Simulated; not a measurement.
# CuSbRh2: a trial structure relaxed, part 4 of 4

Where does CuSbRh2 go from the start given, MAX phase (211) type (P6_3/mmc, No. 194)?

DFT PBE, scalar-relativistic, plane waves, PAW. Earlier steps stand in the parts before.

**5. Changing settings: basis.precision f64, eigensolver.kind davidson**

Contents of input.yaml:

```yaml
crystal:
  lattice:
    - [3.2136796368, 0.0, 0.0]
    - [-1.6068398184, 2.7831282051, 0.0]
    - [0.0, 0.0, 14.8183589188]
  atoms:
    - { symbol: Cu, position: [0.0, 0.0, 0.5] }
    - { symbol: Cu, position: [0.0, 0.0, 0.0] }
    - { symbol: Sb, position: [0.3333333333, 0.6666666667, 0.75] }
    - { symbol: Sb, position: [0.6666666667, 0.3333333333, 0.25] }
    - { symbol: Rh, position: [0.3333333333, 0.6666666667, 0.3755189226] }
    - { symbol: Rh, position: [0.6666666667, 0.3333333333, 0.8755189226] }
    - { symbol: Rh, position: [0.6666666667, 0.3333333333, 0.6244810774] }
    - { symbol: Rh, position: [0.3333333333, 0.6666666667, 0.1244810774] }
basis:
  ecutwfc: 420
  precision: f64
kpoints:
  mp_grid: { grid: [12, 12, 4] }
hamiltonian:
  xc: pbe
scf:
  occupations: { method: gaussian, width: 0.1 }
  eigensolver: { kind: davidson }
output:
  forces: true
  eigenvalues: true
  stress: true
```

Launch:

```sh
$ dft run input.yaml --threads 1 --pin off --max-ram 2560MiB --backend cpu --events-out ev --progress --plain --runs-dir out
```

The program printed, shortened:

```text
Warning: RAYON_NUM_THREADS=1 ignored (pool sized by the plan → 1); use --threads N
[...]
Pseudopotentials: kind: paw
Pseudopotential: Cu, paw, valence charge 19, recommended cutoff 420 eV (normal), Cu.paw
Pseudopotential: Sb, paw, valence charge 15, recommended cutoff 420 eV (normal), Sb.paw
Pseudopotential: Rh, paw, valence charge 17, recommended cutoff 420 eV (normal), Rh.paw
Functional definition: PBE
[...]
Crystal: 8 atoms, lattice volume = 132.537 Å³
[...]
  atom   5  Rh     0.00000000     0.00000000    -0.00013852
  atom   6  Rh    -0.00000000    -0.00000000    -0.00013852
  atom   7  Rh    -0.00000000    -0.00000000     0.00013852
  atom   8  Rh     0.00000000     0.00000000     0.00013852
[...]
--- Stress (GPa, compression-positive) ---
       -0.013309       0.000000       0.000000
        0.000000      -0.013309       0.000000
        0.000000       0.000000       0.003194
  P = ⅓ Tr σ = -0.0078 GPa (-0.078 kbar)
--- Band table (eV; the first three rows and the last of 57) ---
[...]
```

Run time: 1.7 min. Hardware: 1 thread of Arm Neoverse N1, shared host; peak memory 0.66 GiB.

| run | ending | energy change | pressure (GPa) | gap (eV) | force (eV/Å) | cycles | time |
| --- | --- | --- | --- | --- | --- | --- | --- |
| step 4 | converged | 0 | 0.0 | 0.00 | 0.00 | - | 6.2 min |
| variant | converged | 0.0 meV/atom | 0.0 | 0.00 | 0.00 | 8 | 1.7 min |

With the changed arithmetic precision and solver the energy agrees within 0.5 meV/atom.

**6. Results**

What follows sums up all 4 parts. Changes of volume or cell count from the first structure of part 1.

Formation energies count from the elements, computed with the same settings in runs not shown here.

```
                          quantity                                                                        value
                              cell  a = 3.214 Å, b = 3.214 Å, c = 14.818 Å, α = 90.00°, β = 90.00°, γ = 120.00°
                       space group                                                           P6_3/mmc (No. 194)
                            volume                                                                16.57 Å³/atom
                   gap on the mesh                                                                 none (metal)
formation energy from the elements                                                               +0.101 eV/atom
```

What this shows: The space group stayed P6_3/mmc, and from the first guess the volume went from 14.18 to 16.57 Å³/atom. The formation energy of +0.10 eV/atom is positive, so the elements lie lower than this structure; another structure of the compound can lie lower. The runs treat Sb without spin-orbit coupling.
